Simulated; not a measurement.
# MnNb3: a trial structure relaxed, part 3 of 3

Aim: relax MnNb3 from this start, Cu3Au (L1_2) type (Pm-3m, No. 221), and see where it ends.

DFT PBE, scalar-relativistic, plane waves, PAW.

### 5 Changed: xc lda, occupations.method tetrahedron, dr2_threshold 1.0e-11, ecutwfc left out, width left out

input.yaml

```yaml
crystal:
  lattice:
    - [4.1079328094, 0.0, 0.0]
    - [0.0, 4.1079328094, 0.0]
    - [0.0, 0.0, 4.1079328094]
  atoms:
    - { symbol: Mn, position: [0.0, 0.0, 0.0], spin: 3.74 }
    - { symbol: Nb, position: [0.0, 0.5, 0.5] }
    - { symbol: Nb, position: [0.5, 0.0, 0.5] }
    - { symbol: Nb, position: [0.5, 0.5, 0.0] }
kpoints:
  mp_grid: { grid: [12, 12, 12] }
hamiltonian:
  xc: lda
scf:
  occupations: { method: tetrahedron }
  convergence: { dr2_threshold: 1.0e-11 }
output:
  forces: true
  eigenvalues: true
  stress: true
magnetization:
  spin_polarized: true
```

The run is started by

```console
> dft run input.yaml --threads 1 --pin off --max-ram 2560MiB --backend cpu --events-out ev --progress --plain --runs-dir out
```

What it wrote:

```text
Warning: output.forces, output.stress, relax.cell or npt_langevin: where a Kohn–Sham band that disperses or a degenerate level is filled in part under the method tetrahedron, the forces or the stress that this run publishes need not agree with its energy (scf.occupations.method in the input reference, under Limitations); prefer a smearing scheme for the forces or the stress
Warning: RAYON_NUM_THREADS=1 ignored (pool sized by the plan → 1); use --threads N
Engine: dft, aarch64-unknown-linux-gnu
Pseudopotentials: kind: paw
Pseudopotential: Mn, paw, valence charge 15, recommended cutoff 420 eV (normal), Mn.paw
Pseudopotential: Nb, paw, valence charge 13, recommended cutoff 420 eV (normal), Nb.paw
Functional definition: SPW92
  exchange = slater_x
  correlation = pw_c
Crystal: 4 atoms, lattice volume = 69.322 Å³
Basis set: ecut = 420 eV, 1357 PW (Γ)
Bands: 35, of which v1, the nominal top of the filled ones, is band 27 counted from 1 (26 counted from 0)
Symmetry: 48 space group operations
Space group: Pm-3m (ITA 221), of the structure as read, at distance tolerance 4.1e-5 Å
Magnetic group: BNS 221.92 (UNI 1594), of the structure as read, at distance tolerance 4.1e-5 Å
k-points: 84 of 1728
Non-local potential: Mn, projectors of the file, l = 0: 3, l = 1: 2, l = 2: 3, l = 3: 1
Non-local potential: Nb, projectors of the file, l = 0: 3, l = 1: 2, l = 2: 2, l = 3: 1
PAW form: soft (Blöchl's): semilocal exchange-correlation on the pseudo side does not see the compensation charge
PAW frozen core: Mn, regenerated for the run's functional, and the local potential with it (the file was generated under x = pbe(κ = 0.804, μ = 0.2195149727645171), c = pbe(β = 0.06672455060314922))
PAW frozen core: Nb, regenerated for the run's functional, and the local potential with it (the file was generated under x = pbe(κ = 0.804, μ = 0.2195149727645171), c = pbe(β = 0.06672455060314922))
PAW one-centre angular grid: Mn, 590 points (default); XC on 64 Gauss nodes
PAW one-centre angular grid: Nb, 590 points (default); XC on 64 Gauss nodes
Initial density: superposition of atomic densities (chi_scale 0.1, normalization cell)
Starting moments: Σ|m| = 3.74 μB on 1 of 4 sites
Initial wavefunctions: pseudopotential atomic-orbital guess
Functional: x = slater, c = lda
SCF iter   1: F=—  HF=-17170.989404 eV  |F-HF|=—  |Δ(HF+E_count)|=         —  Δρ=1.47e-1 (↑5.07e-2 ↓1.47e-1)  dr2=3.69e1  dr2_m=2.90e0  M=2.076 μB ∫|m|=2.230 μB  β_m=0.30  ethr=3.10e-3  ⟨swp⟩=4.7  Hψ=18791  notcnv=0
preconditioner: auto → Kerker (q_TF=auto, 2.617 Å⁻¹)  [metal: no gap  n_scr=18 (ndim 8)  ℏωp=20.9 eV  f_vac=0.000]
spin=Collinear: Kerker preconditioning applied to the charge; magnetization (m = ρ↑ − ρ↓) channel mixes plain (no charge-response kernel on spin).
SCF iter   2: F=—  HF=-17169.968499 eV  |F-HF|=—  |Δ(HF+E_count)|=    1.02e0  Δρ=1.36e-1 (↑1.36e-1 ↓5.63e-2)  dr2=2.39e1  dr2_m=1.14e0  M=2.706 μB ∫|m|=2.782 μB  β_m=0.30  ethr=3.10e-3  ⟨swp⟩=3.3  Hψ=12914  notcnv=0  defer=355
SCF iter   3: F=—  HF=-17168.262977 eV  |F-HF|=—  |Δ(HF+E_count)|=    1.71e0  Δρ=3.85e-2 (↑3.05e-2 ↓3.85e-2)  dr2=4.22e0  dr2_m=2.15e-1  M=2.457 μB ∫|m|=2.712 μB  β_m=0.30  ethr=3.10e-3  ⟨swp⟩=2.9  Hψ=12847  notcnv=0  defer=319
SCF iter   4: F=—  HF=-17167.498455 eV  |F-HF|=—  |Δ(HF+E_count)|=   7.65e-1  Δρ=1.95e-2 (↑8.64e-3 ↓1.95e-2)  dr2=8.38e-1  dr2_m=4.35e-2  M=3.010 μB ∫|m|=3.153 μB  β_m=1.00  ethr=3.10e-3  ⟨swp⟩=3.1  Hψ=12241  notcnv=0  defer=354
SCF iter   5: F=—  HF=-17167.413206 eV  |F-HF|=—  |Δ(HF+E_count)|=   8.52e-2  Δρ=4.95e-3 (↑4.95e-3 ↓4.93e-3)  dr2=6.07e-2  dr2_m=5.47e-4  M=2.943 μB ∫|m|=3.187 μB  β_m=1.00  ethr=1.55e-3  ⟨swp⟩=2.2  Hψ=7951  notcnv=0  defer=332
SCF iter   6: F=—  HF=-17167.423690 eV  |F-HF|=—  |Δ(HF+E_count)|=   1.05e-2  Δρ=4.60e-3 (↑3.54e-3 ↓4.60e-3)  dr2=5.08e-2  dr2_m=4.51e-4  M=2.875 μB ∫|m|=3.162 μB  β_m=0.30  ethr=1.12e-4  ⟨swp⟩=2.2  Hψ=7795  notcnv=0  defer=322
Mixer restart at iter 6: flushing history
spin-set hold released at iteration 6 (site moments contracting): the magnetisation degrees of freedom join the quasi-Newton model from the next iteration; the mixer history was flushed
SCF iter   7: F=—  HF=-17167.430549 eV  |F-HF|=—  |Δ(HF+E_count)|=   6.86e-3  Δρ=4.36e-3 (↑3.23e-3 ↓4.36e-3)  dr2=5.36e-2  dr2_m=2.43e-4  M=2.927 μB ∫|m|=3.212 μB  β_m=0.26  ethr=9.40e-5  ⟨swp⟩=2.4  Hψ=8019  notcnv=0  defer=316
SCF iter   8: F=—  HF=-17167.429119 eV  |F-HF|=—  |Δ(HF+E_count)|=   1.43e-3  Δρ=1.85e-3 (↑1.85e-3 ↓1.54e-3)  dr2=7.81e-3  dr2_m=7.89e-5  M=2.894 μB ∫|m|=3.186 μB  β_m=0.15  ethr=9.40e-5  ⟨swp⟩=2.2  Hψ=7472  notcnv=0  defer=316
SCF iter   9: F=—  HF=-17167.431048 eV  |F-HF|=—  |Δ(HF+E_count)|=   1.93e-3  Δρ=7.97e-4 (↑7.97e-4 ↓3.01e-4)  dr2=3.25e-4  dr2_m=1.13e-4  M=2.904 μB ∫|m|=3.199 μB  β_m=0.50  ethr=1.45e-5  ⟨swp⟩=2.1  Hψ=6688  notcnv=0  defer=316
SCF iter  10: F=—  HF=-17167.433186 eV  |F-HF|=—  |Δ(HF+E_count)|=   2.14e-3  Δρ=6.59e-4 (↑6.59e-4 ↓9.22e-5)  dr2=3.10e-4  dr2_m=5.61e-5  M=2.915 μB ∫|m|=3.225 μB  β_m=0.44  ethr=6.02e-7  ⟨swp⟩=2.7  Hψ=11378  notcnv=0  defer=318
SCF iter  11: F=—  HF=-17167.433275 eV  |F-HF|=—  |Δ(HF+E_count)|=   8.86e-5  Δρ=1.55e-4 (↑8.69e-5 ↓1.55e-4)  dr2=6.48e-5  dr2_m=1.86e-6  M=2.924 μB ∫|m|=3.241 μB  β_m=0.51  ethr=5.74e-7  ⟨swp⟩=2.5  Hψ=8389  notcnv=0  defer=318
SCF iter  12: F=—  HF=-17167.433278 eV  |F-HF|=—  |Δ(HF+E_count)|=   2.90e-6  Δρ=2.75e-5 (↑2.75e-5 ↓2.14e-5)  dr2=1.22e-6  dr2_m=2.11e-7  M=2.924 μB ∫|m|=3.241 μB  β_m=0.76  ethr=1.20e-7  ⟨swp⟩=2.0  Hψ=6711  notcnv=0  defer=318
SCF iter  13: F=—  HF=-17167.433271 eV  |F-HF|=—  |Δ(HF+E_count)|=   6.56e-6  Δρ=2.69e-5 (↑1.92e-5 ↓2.69e-5)  dr2=1.54e-6  dr2_m=1.44e-8  M=2.924 μB ∫|m|=3.240 μB  β_m=0.76  ethr=2.26e-9  ⟨swp⟩=2.6  Hψ=11638  notcnv=0  defer=318
SCF iter  14: F=—  HF=-17167.433271 eV  |F-HF|=—  |Δ(HF+E_count)|=   1.25e-7  Δρ=3.71e-6 (↑3.04e-6 ↓3.71e-6)  dr2=4.70e-8  dr2_m=5.34e-10  M=2.924 μB ∫|m|=3.240 μB  β_m=0.88  ethr=2.26e-9  ⟨swp⟩=2.1  Hψ=7440  notcnv=0  defer=318
SCF iter  15: F=—  HF=-17167.433271 eV  |F-HF|=—  |Δ(HF+E_count)|=   1.46e-7  Δρ=1.18e-6 (↑1.15e-6 ↓1.18e-6)  dr2=5.48e-9  dr2_m=2.74e-11  M=2.924 μB ∫|m|=3.240 μB  β_m=0.94  ethr=8.71e-11  ⟨swp⟩=1.7  Hψ=6050  notcnv=0  defer=318
SCF iter  16: F=—  HF=-17167.433271 eV  |F-HF|=—  |Δ(HF+E_count)|=   8.78e-8  Δρ=1.89e-7 (↑1.89e-7 ↓1.80e-7)  dr2=1.33e-10  dr2_m=1.71e-13  M=2.924 μB ∫|m|=3.240 μB  β_m=0.93  ethr=1.02e-11  ⟨swp⟩=2.0  Hψ=6303  notcnv=0  defer=318
iter 17 met the thresholds in force, and the SCF goes on: an eigenvalue changes by 8.72 meV, over its tolerance of 1.00 meV (output.eigenvalues, Limitations)
SCF iter  17: F=-17167.433271 eV  HF=-17167.433271 eV  |F-HF|=1.09e-11  |Δ(HF+E_count)|=   2.10e-8  Δρ=6.06e-8 (↑4.13e-8 ↓6.06e-8)  dr2=8.36e-12  dr2_m=9.39e-14  M=2.924 μB ∫|m|=3.240 μB  β_m=0.97  ethr=1.00e-12  ⟨swp⟩=7.1  Hψ=26387  notcnv=0
iter 18 met the thresholds in force, and the SCF goes on: an eigenvalue changes by 8.72 meV, over its tolerance of 1.00 meV (output.eigenvalues, Limitations)
SCF iter  18: F=-17167.433271 eV  HF=-17167.433271 eV  |F-HF|=0.00e0  |Δ(HF+E_count)|=   4.14e-9  Δρ=5.68e-9 (↑5.68e-9 ↓3.73e-9)  dr2=6.88e-14  dr2_m=2.32e-15  M=2.924 μB ∫|m|=3.240 μB  β_m=0.98  ethr=1.00e-12  ⟨swp⟩=2.7  Hψ=17290  notcnv=0
SCF iter  19: F=-17167.433271 eV  HF=-17167.433271 eV  |F-HF|=0.00e0  |Δ(HF+E_count)|=   1.50e-9  Δρ=7.83e-10 (↑6.69e-10 ↓7.83e-10)  dr2=1.39e-15  dr2_m=1.34e-16  M=2.924 μB ∫|m|=3.240 μB  ethr=1.00e-12  ⟨swp⟩=2.0  Hψ=14368  notcnv=0
SCF 1 converged in 19 iterations: F = -17167.433271 eV  dr2 = 1.39e-15
this state was not tested for a lower state beside it, because cold or Methfessel-Paxton smearing, or corrected tetrahedra, fill the levels in a way that the test cannot read (fill_not_monotonic; see scf.lower_state_search)
SCF converged after 19 iterations
an eigenvalue changed by more than its tolerance at an iteration that met the thresholds in force, so the SCF went on 2 times: the last check found none over its tolerance
Magnetization: 2.9238 μB (28.4619 up, 25.5381 down)
Absolute magnetization: 3.2406 μB (∫|ρ↑−ρ↓|, with the PAW one-centre terms)
Spin contamination: 0.4573 ħ² per cell (⟨S²⟩ above its minimum at these occupations)
Per-site moments (μB) at R_I (Å): [(2.935206309666731, 1.1982081978014965), (-0.0297476094892195, 1.1982081978014965), (-0.029747609489219857, 1.1982081978014965), (-0.029747609489220124, 1.1982081978014965)]
Free energy (F): -17167.433271 eV
Harris-Foulkes:  -17167.433271 eV  (|F-HF|=0.00e0)
Internal energy: -17167.433177 eV  (E = F + TS)
E sigma→0 (E₀):  -17167.433271 eV
Entropy (-TS):   -0.000094 eV (-0.023 meV/atom)
Fermi energy:    16.816152 eV
--- Per-component energies (eV) ---
  E_band       = -453.678362
  E_kinetic    = 1485.974386
  E_local      = -4119.019663  (includes V_loc(G=0)·N_el)
  E_nonlocal   = 620.264990
  E_hartree    = 1485.692993
  E_xc         = -634.475251
  E_vxc        = -780.933969  (∫ρ·V_xc dr)
  E_paw        = -10137.636851  (= ΣΔE_a)
  E_vpaw       = -631.350102  (= ΣTr[D̂ρ^β])
  E_aug_tail   = 0.000010  (compensation charges beyond the density's cutoff)
  E_ewald      = -5869.894827
  E_core_change = 1.661036  (= ΣΔE_core)
  E_smearing   = -0.000094  (= −TS)
  E_closure    = 0.000000  (closes the sum)
  Σ components = -17167.433271   (vs F -17167.433271, Δ=0.00e0)
--- Forces (eV/Å), atoms counted from 1 ---
  atom   1  Mn    -0.00000000     0.00000000    -0.00000000
  atom   2  Nb     0.00000000     0.00000000     0.00000000
  atom   3  Nb     0.00000000    -0.00000000    -0.00000000
  atom   4  Nb     0.00000000     0.00000000     0.00000000
  max |Σ_I F_I| component: 9.68e-29 eV/Å
--- Stress (GPa, compression-positive) ---
      -11.032153       0.000000       0.000000
        0.000000     -11.032153       0.000000
        0.000000       0.000000     -11.032153
  P = ⅓ Tr σ = -11.0322 GPa (-110.322 kbar)
--- Band table (eV; the first three rows and the last of 168) ---
  k-point 0 ↑: bands = ["-62.8979", "-37.7204", "-37.4535", "-37.4535", "-31.9897", "-31.9897", "-31.9897", "-14.2379", "-14.2379", "-14.2379", "-13.5848", "-13.5848", "-13.5848", "-13.2351", "-13.2351", "-13.2351", "10.2183", "12.2160", "12.8030", "12.8030", "13.2998", "13.2998", "13.2998", "15.8558", "15.8558", "15.8558", "17.0383", "17.0383", "19.6341", "19.6341", "19.6341", "19.9679", "19.9679", "19.9679", "20.7235"]
  k-point 1 ↑: bands = ["-62.8979", "-37.7164", "-37.4576", "-37.4535", "-31.9897", "-31.9897", "-31.9896", "-14.2284", "-14.2284", "-14.2233", "-13.5884", "-13.5884", "-13.5866", "-13.2550", "-13.2425", "-13.2425", "10.3046", "12.2863", "12.8398", "12.8649", "13.3355", "13.3533", "13.3533", "15.8106", "15.8845", "15.8845", "16.9572", "17.0578", "19.0462", "19.0462", "19.5991", "19.7403", "20.3994", "20.3994", "20.6007"]
  k-point 2 ↑: bands = ["-62.8979", "-37.7049", "-37.4695", "-37.4533", "-31.9896", "-31.9896", "-31.9894", "-14.2014", "-14.2014", "-14.1803", "-13.5994", "-13.5994", "-13.5916", "-13.3127", "-13.2626", "-13.2626", "10.5576", "12.4867", "12.9434", "13.0406", "13.4409", "13.5113", "13.5113", "15.6780", "15.9588", "15.9588", "16.7148", "17.1194", "18.3315", "18.3315", "19.2026", "19.5086", "20.2096", "20.4930", "20.4930"]
  k-point 83 ↓: bands = ["-59.9335", "-37.5578", "-37.5578", "-37.5578", "-29.1065", "-29.1065", "-29.1065", "-14.6149", "-14.1597", "-14.1597", "-14.1597", "-13.2852", "-13.2852", "-13.2716", "-13.2716", "-13.2716", "12.4407", "13.3706", "13.3706", "13.3706", "16.7579", "16.7579", "16.7579", "16.8648", "16.8648", "16.8648", "17.0732", "17.0732", "17.9284", "17.9284", "17.9284", "18.7087", "20.1954", "20.1954", "20.1954"]
```

Run time: 46 s. Hardware: 1 thread of Arm Neoverse V1, shared host; peak memory 0.55 GiB.

| run | ending | energy change | pressure (GPa) | gap (eV) | abs. moment (μB) | force (eV/Å) | cycles | time |
| --- | --- | --- | --- | --- | --- | --- | --- | --- |
| step 4 | converged | - | 0.0 | 0.00 | 3.62 | 0.00 | - | 1.9 min |
| variant | converged | not comparable | -11.0 | 0.00 | 3.24 | 0.00 | 19 | 46 s |

Total energies don't compare across a change of functional; the pressure goes from 0.0 to -11.0 GPa and the absolute moment goes from 3.62 to 3.24 μB. The smearing changed too.

### 6 Results

What follows sums up all 3 parts. Changes of volume or cell count from the first structure of part 1.

Formation energies count from the elements, computed with the same settings in runs not shown here.

```
                          quantity                                                                      value
                              cell  a = 4.108 Å, b = 4.108 Å, c = 4.108 Å, α = 90.00°, β = 90.00°, γ = 90.00°
                       space group                                                            Pm-3m (No. 221)
                            volume                                                              17.33 Å³/atom
                   gap on the mesh                                                               none (metal)
formation energy from the elements                                                             +0.278 eV/atom
                    largest moment                                                                    3.23 μB
```

The space group stayed Pm-3m, and from the first guess the volume went from 14.81 to 17.33 Å³/atom. The formation energy of +0.28 eV/atom is positive, so the elements lie lower than this structure; another structure of the compound can lie lower.
